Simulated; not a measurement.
# Si63BC64 defect cell: relaxing the atoms and single point, part 2 of 3

Aim: for Si63BC64 defect cell, 3 runs in a chain (relaxing the atoms and single point).

DFT PBE, scalar-relativistic, plane waves, PAW, and further levels as typed in the inputs. The steps go on from the part before.

## 3. Relaxing the atoms: HSE06

It takes the final geometry of step 2.

File input.yaml:

```yaml
crystal:
  lattice:
    - [12.3160000001, 0.0, 0.0]
    - [-6.1580000001, 10.6659688731, 0.0]
    - [0.0, 0.0, 10.082]
  atoms:
    - { symbol: Si, position: [0.0013852584, 0.0027705169, 0.0039810039] }
    - { symbol: Si, position: [0.0013852584, 0.2486147416, 0.0039810039] }
    - { symbol: Si, position: [0.000176246, 0.4994607479, -9.06187e-05] }
    - { symbol: Si, position: [0.000176246, 0.7507154981, -9.06187e-05] }
    - { symbol: Si, position: [0.2497729664, 0.0002270336, 0.0002273426] }
    - { symbol: Si, position: [0.2472294831, 0.2486147416, 0.0039810039] }
    - { symbol: Si, position: [0.2497729664, 0.4995459329, 0.0002273426] }
    - { symbol: Si, position: [0.2499658051, 0.7499829025, -9.36448e-05] }
    - { symbol: Si, position: [0.5000170975, 3.41949e-05, -9.36448e-05] }
    - { symbol: Si, position: [0.4992845019, 0.249823754, -9.06187e-05] }
    - { symbol: Si, position: [0.4992845019, 0.4994607479, -9.06187e-05] }
    - { symbol: Si, position: [0.5000170975, 0.7499829025, -9.36448e-05] }
    - { symbol: Si, position: [0.7504540671, 0.0002270336, 0.0002273426] }
    - { symbol: Si, position: [0.7505392521, 0.249823754, -9.06187e-05] }
    - { symbol: Si, position: [0.75, 0.5, -0.0002967013] }
    - { symbol: Si, position: [0.7505392521, 0.7507154981, -9.06187e-05] }
    - { symbol: C, position: [0.0056851983, 0.0113703966, 0.1924910455] }
    - { symbol: C, position: [0.0056851983, 0.2443148017, 0.1924910455] }
    - { symbol: C, position: [0.000240956, 0.4989300954, 0.1882376526] }
    - { symbol: C, position: [0.000240956, 0.7513108606, 0.1882376526] }
    - { symbol: C, position: [0.2500092658, -9.2658e-06, 0.1883461819] }
    - { symbol: C, position: [0.2386296034, 0.2443148017, 0.1924910455] }
    - { symbol: C, position: [0.2500092658, 0.5000185315, 0.1883461819] }
    - { symbol: C, position: [0.2500686084, 0.7500343042, 0.1883199034] }
    - { symbol: C, position: [0.4999656958, -6.86084e-05, 0.1883199034] }
    - { symbol: C, position: [0.4986891394, 0.249759044, 0.1882376526] }
    - { symbol: C, position: [0.4986891394, 0.4989300954, 0.1882376526] }
    - { symbol: C, position: [0.4999656958, 0.7500343042, 0.1883199034] }
    - { symbol: C, position: [0.7499814685, -9.2658e-06, 0.1883461819] }
    - { symbol: C, position: [0.7510699046, 0.249759044, 0.1882376526] }
    - { symbol: C, position: [0.75, 0.5, 0.1881975321] }
    - { symbol: C, position: [0.7510699046, 0.7513108606, 0.1882376526] }
    - { symbol: B, position: [0.0833333333, 0.1666666667, 0.2511303607] }
    - { symbol: Si, position: [0.0828969415, 0.4123853104, 0.2496014585] }
    - { symbol: Si, position: [0.08315341, 0.666576705, 0.2498039127] }
    - { symbol: Si, position: [0.0828969415, 0.9205116311, 0.2496014585] }
    - { symbol: Si, position: [0.3294883689, 0.1671030585, 0.2496014585] }
    - { symbol: Si, position: [0.3294883689, 0.4123853104, 0.2496014585] }
    - { symbol: Si, position: [0.3330285431, 0.6660570862, 0.250044665] }
    - { symbol: Si, position: [0.3330285431, 0.9169714569, 0.250044665] }
    - { symbol: Si, position: [0.583423295, 0.16684659, 0.2498039127] }
    - { symbol: Si, position: [0.5827614212, 0.4163807106, 0.2497392516] }
    - { symbol: Si, position: [0.583423295, 0.666576705, 0.2498039127] }
    - { symbol: Si, position: [0.5839429138, 0.9169714569, 0.250044665] }
    - { symbol: Si, position: [0.8376146896, 0.1671030585, 0.2496014585] }
    - { symbol: Si, position: [0.8336192894, 0.4163807106, 0.2497392516] }
    - { symbol: Si, position: [0.8336192894, 0.6672385788, 0.2497392516] }
    - { symbol: Si, position: [0.8376146896, 0.9205116311, 0.2496014585] }
    - { symbol: C, position: [0.0833333333, 0.1666666667, 0.4247612258] }
    - { symbol: C, position: [0.0833745077, 0.4166090753, 0.4369966525] }
    - { symbol: C, position: [0.0833854882, 0.6666927441, 0.4372019495] }
    - { symbol: C, position: [0.0833745077, 0.9167654323, 0.4369966525] }
    - { symbol: C, position: [0.3332345677, 0.1666254923, 0.4369966525] }
    - { symbol: C, position: [0.3332345677, 0.4166090753, 0.4369966525] }
    - { symbol: C, position: [0.3333202353, 0.6666404706, 0.4373518891] }
    - { symbol: C, position: [0.3333202353, 0.9166797647, 0.4373518891] }
    - { symbol: C, position: [0.5833072559, 0.1666145118, 0.4372019495] }
    - { symbol: C, position: [0.5832625975, 0.4166312987, 0.4371669489] }
    - { symbol: C, position: [0.5833072559, 0.6666927441, 0.4372019495] }
    - { symbol: C, position: [0.5833595294, 0.9166797647, 0.4373518891] }
    - { symbol: C, position: [0.8333909247, 0.1666254923, 0.4369966525] }
    - { symbol: C, position: [0.8333687013, 0.4166312987, 0.4371669489] }
    - { symbol: C, position: [0.8333687013, 0.6667374025, 0.4371669489] }
    - { symbol: C, position: [0.8333909247, 0.9167654323, 0.4369966525] }
    - { symbol: Si, position: [0.165079471, 0.084920529, 0.4959047627] }
    - { symbol: Si, position: [0.165079471, 0.330158942, 0.4959047627] }
    - { symbol: Si, position: [0.1664082031, 0.5826788149, 0.4994719594] }
    - { symbol: Si, position: [0.1664082031, 0.8337293882, 0.4994719594] }
    - { symbol: Si, position: [0.4162706118, 0.0835917969, 0.4994719594] }
    - { symbol: Si, position: [0.4160570772, 0.3330285386, 0.4992700736] }
    - { symbol: Si, position: [0.4162706118, 0.5826788149, 0.4994719594] }
    - { symbol: Si, position: [0.4166666667, 0.8333333333, 0.4996973402] }
    - { symbol: Si, position: [0.6673211851, 0.0835917969, 0.4994719594] }
    - { symbol: Si, position: [0.6666522644, 0.3333045287, 0.4995020562] }
    - { symbol: Si, position: [0.6666522644, 0.5833477356, 0.4995020562] }
    - { symbol: Si, position: [0.6673211851, 0.8337293882, 0.4994719594] }
    - { symbol: Si, position: [0.919841058, 0.084920529, 0.4959047627] }
    - { symbol: Si, position: [0.9169714614, 0.3330285386, 0.4992700736] }
    - { symbol: Si, position: [0.9166954713, 0.5833477356, 0.4995020562] }
    - { symbol: Si, position: [0.9169714614, 0.8339429228, 0.4992700736] }
    - { symbol: C, position: [0.1663308471, 0.0836691529, 0.68626516] }
    - { symbol: C, position: [0.1663308471, 0.3326616941, 0.68626516] }
    - { symbol: C, position: [0.1665213268, 0.5830706191, 0.6883361866] }
    - { symbol: C, position: [0.1665213268, 0.8334507076, 0.6883361866] }
    - { symbol: C, position: [0.4165492924, 0.0834786732, 0.6883361866] }
    - { symbol: C, position: [0.4166455075, 0.3333227537, 0.6880416789] }
    - { symbol: C, position: [0.4165492924, 0.5830706191, 0.6883361866] }
    - { symbol: C, position: [0.4166666667, 0.8333333333, 0.6882754183] }
    - { symbol: C, position: [0.6669293809, 0.0834786732, 0.6883361866] }
    - { symbol: C, position: [0.6666659007, 0.3333318015, 0.6880998622] }
    - { symbol: C, position: [0.6666659007, 0.5833340993, 0.6880998622] }
    - { symbol: C, position: [0.6669293809, 0.8334507076, 0.6883361866] }
    - { symbol: C, position: [0.9173383059, 0.0836691529, 0.68626516] }
    - { symbol: C, position: [0.9166772463, 0.3333227537, 0.6880416789] }
    - { symbol: C, position: [0.9166681985, 0.5833340993, 0.6880998622] }
    - { symbol: C, position: [0.9166772463, 0.8333544925, 0.6880416789] }
    - { symbol: Si, position: [0.0833333333, 0.1666666667, 0.7495866157] }
    - { symbol: Si, position: [0.083371348, 0.415790981, 0.7500751501] }
    - { symbol: Si, position: [0.0833934713, 0.6666967356, 0.7501605105] }
    - { symbol: Si, position: [0.083371348, 0.917580367, 0.7500751501] }
    - { symbol: Si, position: [0.332419633, 0.166628652, 0.7500751501] }
    - { symbol: Si, position: [0.332419633, 0.415790981, 0.7500751501] }
    - { symbol: Si, position: [0.3332225591, 0.6664451181, 0.7501061832] }
    - { symbol: Si, position: [0.3332225591, 0.9167774409, 0.7501061832] }
    - { symbol: Si, position: [0.5833032644, 0.1666065287, 0.7501605105] }
    - { symbol: Si, position: [0.5831046303, 0.4165523152, 0.7499602853] }
    - { symbol: Si, position: [0.5833032644, 0.6666967356, 0.7501605105] }
    - { symbol: Si, position: [0.5835548819, 0.9167774409, 0.7501061832] }
    - { symbol: Si, position: [0.834209019, 0.166628652, 0.7500751501] }
    - { symbol: Si, position: [0.8334476848, 0.4165523152, 0.7499602853] }
    - { symbol: Si, position: [0.8334476848, 0.6668953697, 0.7499602853] }
    - { symbol: Si, position: [0.834209019, 0.917580367, 0.7500751501] }
    - { symbol: C, position: [0.0833333333, 0.1666666667, 0.9356444773] }
    - { symbol: C, position: [0.08317104, 0.4158057444, 0.9376799187] }
    - { symbol: C, position: [0.083207421, 0.6666037105, 0.9374192817] }
    - { symbol: C, position: [0.08317104, 0.9173652956, 0.9376799187] }
    - { symbol: C, position: [0.3326347044, 0.16682896, 0.9376799187] }
    - { symbol: C, position: [0.3326347044, 0.4158057444, 0.9376799187] }
    - { symbol: C, position: [0.3332864849, 0.6665729698, 0.9373331299] }
    - { symbol: C, position: [0.3332864849, 0.9167135151, 0.9373331299] }
    - { symbol: C, position: [0.5833962895, 0.166792579, 0.9374192817] }
    - { symbol: C, position: [0.5832622132, 0.4166311066, 0.9370744242] }
    - { symbol: C, position: [0.5833962895, 0.6666037105, 0.9374192817] }
    - { symbol: C, position: [0.5834270302, 0.9167135151, 0.9373331299] }
    - { symbol: C, position: [0.8341942556, 0.16682896, 0.9376799187] }
    - { symbol: C, position: [0.8333688934, 0.4166311066, 0.9370744242] }
    - { symbol: C, position: [0.8333688934, 0.6667377868, 0.9370744242] }
    - { symbol: C, position: [0.8341942556, 0.9173652956, 0.9376799187] }
total_charge: -1
scf:
  occupations: { method: fixed }
output:
  forces: true
  stress: false
  eigenvalues: true
  efg: {}
  charged_corrections: { epsilon: 10.0 }
hamiltonian:
  xc: hse06
  pseudopotentials: { kind: paw, paw: { folder: soft_1 } }
kpoints:
  mp_grid: { grid: [1, 1, 1] }
basis:
  ecutwfc: 450
relax:
  f_tol: 0.03
  max_steps: 40
```

Started as:

```console
$ dft run input.yaml --threads 8 --pin off --max-ram 22528MiB --backend cpu --events-out ev --progress --plain --runs-dir out
```

Standard output (excerpt; [...] marks lines left out):

```text
Warning: RAYON_NUM_THREADS=8 ignored (pool sized by the plan → 8); use --threads N
[...]
Pseudopotentials: kind: paw
Pseudopotential: Si, paw, valence charge 4, recommended cutoff 420 eV (normal), <dir>
Pseudopotential: C, paw, valence charge 4, recommended cutoff 420 eV (normal), <dir>
Pseudopotential: B, paw, valence charge 3, recommended cutoff 420 eV (normal), <dir>
Functional definition: HSE06
[...]
    - { symbol: C, position: [0.5833903715717019, 0.666609628428298, 0.9374381333444166] }
    - { symbol: C, position: [0.5834201202832833, 0.9167100601416417, 0.9373601857862909] }
    - { symbol: C, position: [0.8341387161046033, 0.16680162548331062, 0.9376878659050727] }
    - { symbol: C, position: [0.8333714433147277, 0.41662855668527227, 0.93711086263489] }
    - { symbol: C, position: [0.8333714433147278, 0.6667428866294557, 0.93711086263489] }
    - { symbol: C, position: [0.8341387161046033, 0.917337090621293, 0.9376878659050727] }
```

Wall time 2.1 min (8 threads of AMD EPYC 9R45 (Zen 5), shared host); peak memory 4.9 GiB.

The steps of the relaxation:

```
step  E - E(step 1) (eV/cell)  largest force component (eV/Å)
   1                   0.0000                          0.1700
   2                  -0.0020                          0.0671
   3                  -0.0024                          0.0067
```

Step 1 is the start.

(Part 2 of 3 ends here.)
